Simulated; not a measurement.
# RaCl2 (CdCl2 type): how the settings move a single-point run, part 2 of 2

Aim: see which settings change the result for RaCl2 (CdCl2 type), by how much, and at what cost.

Reference level DFT PBE, scalar-relativistic, plane waves, PAW.

### Step 5. Changed: dispersion d3bj

The input, input.yaml:

```yaml
crystal:
  lattice:
    - [2.482178189779, 1.433086246029, 8.189079285603]
    - [-2.482178189779, 1.433086246029, 8.189079285603]
    - [0.0, -2.866172492108, 8.189079285594]
  atoms:
    - { symbol: Ra, position: [0.0, 0.0, 0.0] }
    - { symbol: Cl, position: [0.2772195737, 0.2772195737, 0.2772195737] }
    - { symbol: Cl, position: [0.7227804263, 0.7227804263, 0.7227804263] }
basis:
  ecutwfc: 600
  ecutrho_ratio: 5
kpoints:
  mp_grid: { grid: [6, 6, 6] }
hamiltonian:
  xc: pbe
  dispersion: d3bj
scf:
  occupations: { method: gaussian, width: 0.05 }
output:
  forces: true
  stress: true
```

On the command line:

```console
$ dft run input.yaml --threads 2 --pin off --max-ram 3072MiB --backend cpu --events-out ev --progress --plain --runs-dir out
```

Log:

```text
Warning: RAYON_NUM_THREADS=2 ignored (pool sized by the plan → 2); use --threads N
basis.fft_grid_basis auto: the FFT boxes are laid along the combinations [[1, 0, -1], [0, 1, -1], [0, 0, 1]] of the cell's own vectors, 4.964, 4.964 and 8.676 Å long. The dense box has 45×45×80 points. Along the cell's own vectors, as sized, it would have 80×80×80, 3.16 times as many. Of the 12 symmetry operations that the crystal satisfies within crystal.symmetry.tolerance (time reversal apart; of a slab, those that keep its plane) the dense box along the cell's own vectors carries 12, and the one as laid loses 8 of those. basis.fft_grid_basis: typed keeps the cell's own vectors: state it where this run's energies or levels are differenced outside the engine with another run's, or held beside a run that keeps those vectors.
Engine: dft, x86_64-unknown-linux-gnu
Pseudopotentials: kind: paw
Pseudopotential: Ra, paw, valence charge 20, recommended cutoff 540 eV (normal), Ra.paw
Pseudopotential: Cl, paw, valence charge 7, recommended cutoff 420 eV (normal), Cl.paw
Functional definition: PBE
  parameter kappa = 0.804
  parameter beta = 0.06672455060314922
  exchange = pbe_x(kappa = kappa, mu = beta*pi^2/3)
  correlation = pbe_c(beta = beta)
Crystal: 3 atoms, lattice volume = 174.780 Å³
Basis set: ecut = 600 eV, 5817 PW (Γ), FFT grids on a1−a3, a2−a3, a3, exchange–correlation on 90×90×160 points (8 copies of the dense FFT grid, shifted against one another)
Bands: 21, of which v1, the nominal top of the filled ones, is band 17 counted from 1 (16 counted from 0)
Symmetry: 12 space group operations
Space group: R-3m (ITA 166), of the structure as read, at distance tolerance 5.6e-5 Å
k-points: 32 of 216
Non-local potential: Ra, projectors of the file, l = 0: 3, l = 1: 3, l = 2: 3, l = 3: 3
Non-local potential: Cl, projectors of the file, l = 0: 2, l = 1: 2, l = 2: 2
PAW form: soft (Blöchl's): semilocal exchange-correlation on the pseudo side does not see the compensation charge
PAW one-centre angular grid: Ra, 590 points (default); XC on 64 Gauss nodes
PAW one-centre angular grid: Cl, 110 points (default); XC on 64 Gauss nodes
Initial density: superposition of atomic densities (chi_scale 0.1, normalization cell, long waves kept (reshape's long-wave potential 0.15 eV rms))
Initial wavefunctions: pseudopotential atomic-orbital guess
Functional: x = pbe(κ = 0.804, μ = 0.2195149727645171), c = pbe(β = 0.06672455060314922)
SCF iter   1: F=—  HF=-17527.911293 eV  |F-HF|=—  |Δ(HF+E_count)|=         —  Δρ=4.27e-2  dr2=8.34e0  ethr=3.10e-3  ⟨swp⟩=12.8  Hψ=5197  notcnv=0
preconditioner: auto → Resta (q_TF=auto, 2.077 Å⁻¹)  ε∞=2.4  [insulator: Δε(μ)=3.951 eV  Ē_g=11.057 eV  σ=0.050 eV  W_gap=1.00  n_scr=28 (ndim 8)  ℏωp=13.2 eV  f_vac=0.345  D(μ)=0.00/eV (n_scr^D=0)  ε∞_Penn≈2.4]
SCF iter   2: F=—  HF=-17525.133462 eV  |F-HF|=—  |Δ(HF+E_count)|=    2.78e0  Δρ=1.26e-2  dr2=8.34e-1  ethr=3.10e-3  ⟨swp⟩=5.0  Hψ=1958  notcnv=0
SCF iter   3: F=—  HF=-17524.812349 eV  |F-HF|=—  |Δ(HF+E_count)|=   3.21e-1  Δρ=5.43e-3  dr2=1.24e-1  ethr=2.45e-3  ⟨swp⟩=5.2  Hψ=1484  notcnv=0  defer=3
SCF iter   4: F=—  HF=-17524.781490 eV  |F-HF|=—  |Δ(HF+E_count)|=   3.09e-2  Δρ=1.47e-3  dr2=5.70e-3  ethr=3.65e-4  ⟨swp⟩=6.0  Hψ=1640  notcnv=0  defer=3
SCF iter   5: F=—  HF=-17524.784119 eV  |F-HF|=—  |Δ(HF+E_count)|=   2.63e-3  Δρ=3.84e-4  dr2=4.80e-4  ethr=1.68e-5  ⟨swp⟩=2.5  Hψ=1155  notcnv=0
SCF iter   6: F=—  HF=-17524.784282 eV  |F-HF|=—  |Δ(HF+E_count)|=   1.64e-4  Δρ=7.30e-5  dr2=1.33e-5  ethr=1.41e-6  ⟨swp⟩=3.3  Hψ=1325  notcnv=0
SCF iter   7: F=—  HF=-17524.784350 eV  |F-HF|=—  |Δ(HF+E_count)|=   6.74e-5  Δρ=3.07e-5  dr2=1.84e-6  ethr=3.91e-8  ⟨swp⟩=2.2  Hψ=1096  notcnv=0
SCF iter   8: F=—  HF=-17524.784348 eV  |F-HF|=—  |Δ(HF+E_count)|=   1.59e-6  Δρ=6.33e-6  dr2=1.30e-7  ethr=5.41e-9  ⟨swp⟩=2.9  Hψ=1192  notcnv=0
SCF iter   9: F=-17524.784348 eV  HF=-17524.784348 eV  |F-HF|=4.37e-9  |Δ(HF+E_count)|=   2.00e-7  Δρ=1.98e-6  dr2=7.55e-9  ethr=2.94e-10  ⟨swp⟩=5.0  Hψ=2455  notcnv=0
SCF 1 converged in 9 iterations: F = -17524.784348 eV  dr2 = 7.55e-9
SCF converged after 9 iterations
Free energy (F): -17524.784348 eV
Harris-Foulkes:  -17524.784348 eV  (|F-HF|=4.37e-9)
Internal energy: -17524.784348 eV  (E = F + TS)
E sigma→0 (E₀):  -17524.784348 eV
Fermi energy:    1.635956 eV
--- Per-component energies (eV) ---
  E_band       = -796.015981
  E_kinetic    = 647.536459
  E_local      = -5752.013195  (includes V_loc(G=0)·N_el)
  E_nonlocal   = 542.069400
  E_hartree    = 2311.001386
  E_xc         = -813.570952
  E_vxc        = -439.908653  (∫ρ·V_xc dr)
  E_paw        = -12746.967828  (= ΣΔE_a)
  E_vpaw       = -415.704349  (= ΣTr[D̂ρ^β])
  E_aug_tail   = 0.000239  (compensation charges beyond the density's cutoff)
  E_ewald      = -1712.480582
  E_disp       = -0.359276  (pairwise vdW)
  E_smearing   = -0.000000  (= −TS)
  E_closure    = 0.000000  (closes the sum)
  Σ components = -17524.784348   (vs F -17524.784348, Δ=0.00e0)
--- Forces (eV/Å), atoms counted from 1 ---
  atom   1  Ra    -0.00000000     0.00000000    -0.00000000
  atom   2  Cl     0.00000000    -0.00000000     0.02161176
  atom   3  Cl     0.00000000     0.00000000    -0.02161176
  max |Σ_I F_I| component: 4.60e-31 eV/Å
--- Stress (GPa, compression-positive) ---
       -0.327960       0.000000       0.000000
        0.000000      -0.327960      -0.000000
        0.000000      -0.000000      -0.285823
  P = ⅓ Tr σ = -0.3139 GPa (-3.139 kbar)
```

Run time: 5.2 s. Hardware: 2 threads of AMD EPYC 7R43 (Zen 3), shared host; peak memory 0.87 GiB.

The energy moves by -119.8 meV/atom, nearly all of it the dispersion term itself (-119.8 meV/atom); that offset belongs to the model and is no gain or loss of stability; the pressure goes from 0.0 to -0.3 GPa.

### Step 6. Variant: xc_grid 3

The input, input.yaml:

```yaml
crystal:
  lattice:
    - [2.482178189779, 1.433086246029, 8.189079285603]
    - [-2.482178189779, 1.433086246029, 8.189079285603]
    - [0.0, -2.866172492108, 8.189079285594]
  atoms:
    - { symbol: Ra, position: [0.0, 0.0, 0.0] }
    - { symbol: Cl, position: [0.2772195737, 0.2772195737, 0.2772195737] }
    - { symbol: Cl, position: [0.7227804263, 0.7227804263, 0.7227804263] }
basis:
  ecutwfc: 600
  ecutrho_ratio: 5
  xc_grid: 3
kpoints:
  mp_grid: { grid: [6, 6, 6] }
hamiltonian:
  xc: pbe
scf:
  occupations: { method: gaussian, width: 0.05 }
output:
  forces: true
  stress: true
```

On the command line:

```console
$ dft run input.yaml --threads 2 --pin off --max-ram 3072MiB --backend cpu --events-out ev --progress --plain --runs-dir out
```

Log:

```text
Warning: RAYON_NUM_THREADS=2 ignored (pool sized by the plan → 2); use --threads N
basis.fft_grid_basis auto: the FFT boxes are laid along the combinations [[1, 0, -1], [0, 1, -1], [0, 0, 1]] of the cell's own vectors, 4.964, 4.964 and 8.676 Å long. The dense box has 45×45×80 points. Along the cell's own vectors, as sized, it would have 80×80×80, 3.16 times as many. Of the 12 symmetry operations that the crystal satisfies within crystal.symmetry.tolerance (time reversal apart; of a slab, those that keep its plane) the dense box along the cell's own vectors carries 12, and the one as laid loses 8 of those. basis.fft_grid_basis: typed keeps the cell's own vectors: state it where this run's energies or levels are differenced outside the engine with another run's, or held beside a run that keeps those vectors.
[... 9 set-up lines as earlier in the session ...]
Crystal: 3 atoms, lattice volume = 174.780 Å³
Basis set: ecut = 600 eV, 5817 PW (Γ), FFT grids on a1−a3, a2−a3, a3, exchange–correlation on 135×135×240 points (27 copies of the dense FFT grid, shifted against one another)
Bands: 21, of which v1, the nominal top of the filled ones, is band 17 counted from 1 (16 counted from 0)
[... 2 set-up lines as earlier in the session ...]
k-points: 32 of 216
[... 8 set-up lines as earlier in the session ...]
SCF iter   1: F=—  HF=-17527.552031 eV  |F-HF|=—  |Δ(HF+E_count)|=         —  Δρ=4.27e-2  dr2=8.34e0  ethr=3.10e-3  ⟨swp⟩=12.8  Hψ=5197  notcnv=0
preconditioner: auto → Resta (q_TF=auto, 2.077 Å⁻¹)  ε∞=2.4  [insulator: Δε(μ)=3.951 eV  Ē_g=11.057 eV  σ=0.050 eV  W_gap=1.00  n_scr=28 (ndim 8)  ℏωp=13.2 eV  f_vac=0.345  D(μ)=0.00/eV (n_scr^D=0)  ε∞_Penn≈2.4]
SCF iter   2: F=—  HF=-17524.774201 eV  |F-HF|=—  |Δ(HF+E_count)|=    2.78e0  Δρ=1.26e-2  dr2=8.34e-1  ethr=3.10e-3  ⟨swp⟩=5.0  Hψ=1959  notcnv=0
SCF iter   3: F=—  HF=-17524.453077 eV  |F-HF|=—  |Δ(HF+E_count)|=   3.21e-1  Δρ=5.43e-3  dr2=1.24e-1  ethr=2.45e-3  ⟨swp⟩=5.2  Hψ=1484  notcnv=0  defer=3
SCF iter   4: F=—  HF=-17524.422230 eV  |F-HF|=—  |Δ(HF+E_count)|=   3.08e-2  Δρ=1.47e-3  dr2=5.70e-3  ethr=3.65e-4  ⟨swp⟩=6.0  Hψ=1641  notcnv=0  defer=3
SCF iter   5: F=—  HF=-17524.424861 eV  |F-HF|=—  |Δ(HF+E_count)|=   2.63e-3  Δρ=3.84e-4  dr2=4.80e-4  ethr=1.68e-5  ⟨swp⟩=2.5  Hψ=1155  notcnv=0
SCF iter   6: F=—  HF=-17524.425022 eV  |F-HF|=—  |Δ(HF+E_count)|=   1.60e-4  Δρ=7.31e-5  dr2=1.33e-5  ethr=1.41e-6  ⟨swp⟩=3.3  Hψ=1325  notcnv=0
SCF iter   7: F=—  HF=-17524.425076 eV  |F-HF|=—  |Δ(HF+E_count)|=   5.41e-5  Δρ=3.07e-5  dr2=1.84e-6  ethr=3.91e-8  ⟨swp⟩=2.3  Hψ=1114  notcnv=0
SCF iter   8: F=—  HF=-17524.425074 eV  |F-HF|=—  |Δ(HF+E_count)|=   1.58e-6  Δρ=6.34e-6  dr2=1.31e-7  ethr=5.41e-9  ⟨swp⟩=2.9  Hψ=1192  notcnv=0
SCF iter   9: F=-17524.425074 eV  HF=-17524.425074 eV  |F-HF|=4.35e-9  |Δ(HF+E_count)|=   1.94e-7  Δρ=1.98e-6  dr2=7.53e-9  ethr=2.94e-10  ⟨swp⟩=5.0  Hψ=2453  notcnv=0
SCF 1 converged in 9 iterations: F = -17524.425074 eV  dr2 = 7.53e-9
SCF converged after 9 iterations
Free energy (F): -17524.425074 eV
Harris-Foulkes:  -17524.425074 eV  (|F-HF|=4.35e-9)
Internal energy: -17524.425074 eV  (E = F + TS)
E sigma→0 (E₀):  -17524.425074 eV
Fermi energy:    1.635957 eV
--- Per-component energies (eV) ---
  E_band       = -796.015971
  E_kinetic    = 647.536456
  E_local      = -5752.013189  (includes V_loc(G=0)·N_el)
  E_nonlocal   = 542.069399
  E_hartree    = 2311.001382
  E_xc         = -813.570952
  E_vxc        = -439.908650  (∫ρ·V_xc dr)
  E_paw        = -12746.967827  (= ΣΔE_a)
  E_vpaw       = -415.704348  (= ΣTr[D̂ρ^β])
  E_aug_tail   = 0.000239  (compensation charges beyond the density's cutoff)
  E_ewald      = -1712.480582
  E_smearing   = -0.000000  (= −TS)
  E_closure    = -0.000000  (closes the sum)
  Σ components = -17524.425074   (vs F -17524.425074, Δ=0.00e0)
--- Forces (eV/Å), atoms counted from 1 ---
  atom   1  Ra     0.00000000     0.00000000    -0.00000000
  atom   2  Cl     0.00000000     0.00000000    -0.00487905
  atom   3  Cl     0.00000000    -0.00000000     0.00487905
  max |Σ_I F_I| component: 3.78e-31 eV/Å
--- Stress (GPa, compression-positive) ---
        0.010943       0.000000       0.000000
        0.000000       0.010943       0.000000
        0.000000       0.000000      -0.035666
  P = ⅓ Tr σ = -0.0046 GPa (-0.046 kbar)
```

Wall time 5.5 s (2 threads of AMD EPYC 7R43 (Zen 3), shared host); peak memory 0.96 GiB.

Changing the numerical grids leaves the energy as it was (0.0 meV/atom).

### Step 7. All runs together

The summary covers parts 1 to 2.

| run | ending | energy change | pressure (GPa) | gap (eV) | force (eV/Å) | cycles | time |
| --- | --- | --- | --- | --- | --- | --- | --- |
| reference | converged | 0 | 0.0 | 5.07 | 0.00 | 8 | 32 s |
| 1: mp_grid.grid [9, 9, 9], mp_grid.shift [0.5, 0.5, 0.5], dispersion d3bjatm | converged | -117.1 meV/atom (offset of the dispersion model) | -0.3 | 5.08 | 0.02 | 9 | 12 s |
| 2: ecutwfc 450 eV, lower_state_search light | converged | +0.1 meV/atom | 0.0 | 5.07 | 0.00 | 8 | 4.8 s |
| 3: dispersion d3bj | converged | -119.8 meV/atom (offset of the dispersion model) | -0.3 | 5.07 | 0.02 | 9 | 5.2 s |
| 4: xc_grid 3 | converged | 0.0 meV/atom | 0.0 | 5.07 | 0.00 | 9 | 5.5 s |

Times don't compare one to one where runs were asked for different outputs or read a saved state (see the inputs); cycles may leave out searches for a lower state.

Residual by cycle in the longest SCF loop of each run; runs are numbered as in the table. The quantity is the density residual dr2, in eV.

| cycle | reference | run 1 | run 2 | run 3 | run 4 |
| --- | --- | --- | --- | --- | --- |
| 1 | 8.32 | 8.35 | 8.33 | 8.34 | 8.34 |
| 2 | 0.701 | 0.833 | 0.761 | 0.834 | 0.834 |
| 3 | 0.11 | 0.124 | 0.109 | 0.124 | 0.124 |
| 4 | 0.00487 | 0.00566 | 0.00379 | 0.0057 | 0.0057 |
| 5 | 3.5e-4 | 4.8e-4 | 2.5e-4 | 4.8e-4 | 4.8e-4 |
| 6 | 9.8e-6 | 1.3e-5 | 2.7e-6 | 1.3e-5 | 1.3e-5 |
| 7 | 1.5e-6 | 1.5e-6 | 3.4e-7 | 1.8e-6 | 1.8e-6 |
| 8 | 4.6e-8 | 1.2e-7 | 2.2e-8 | 1.3e-7 | 1.3e-7 |
| 9 | - | 6.8e-9 | - | 7.5e-9 | 7.5e-9 |

**Reading.** Of the converged runs whose energies compare with the reference's, «ecutwfc 450 eV, lower_state_search light» moves the energy most (+0.1 meV/atom). Run 2 ran under the cutoff that the potentials recommend, as the log warns, so basis error is mixed into its values. The gap of the reference lacks spin-orbit coupling, though the cell holds Ra.

These are semilocal Kohn-Sham gaps, which aren't the measured quantity. Such gaps usually fall short of the measured ones.
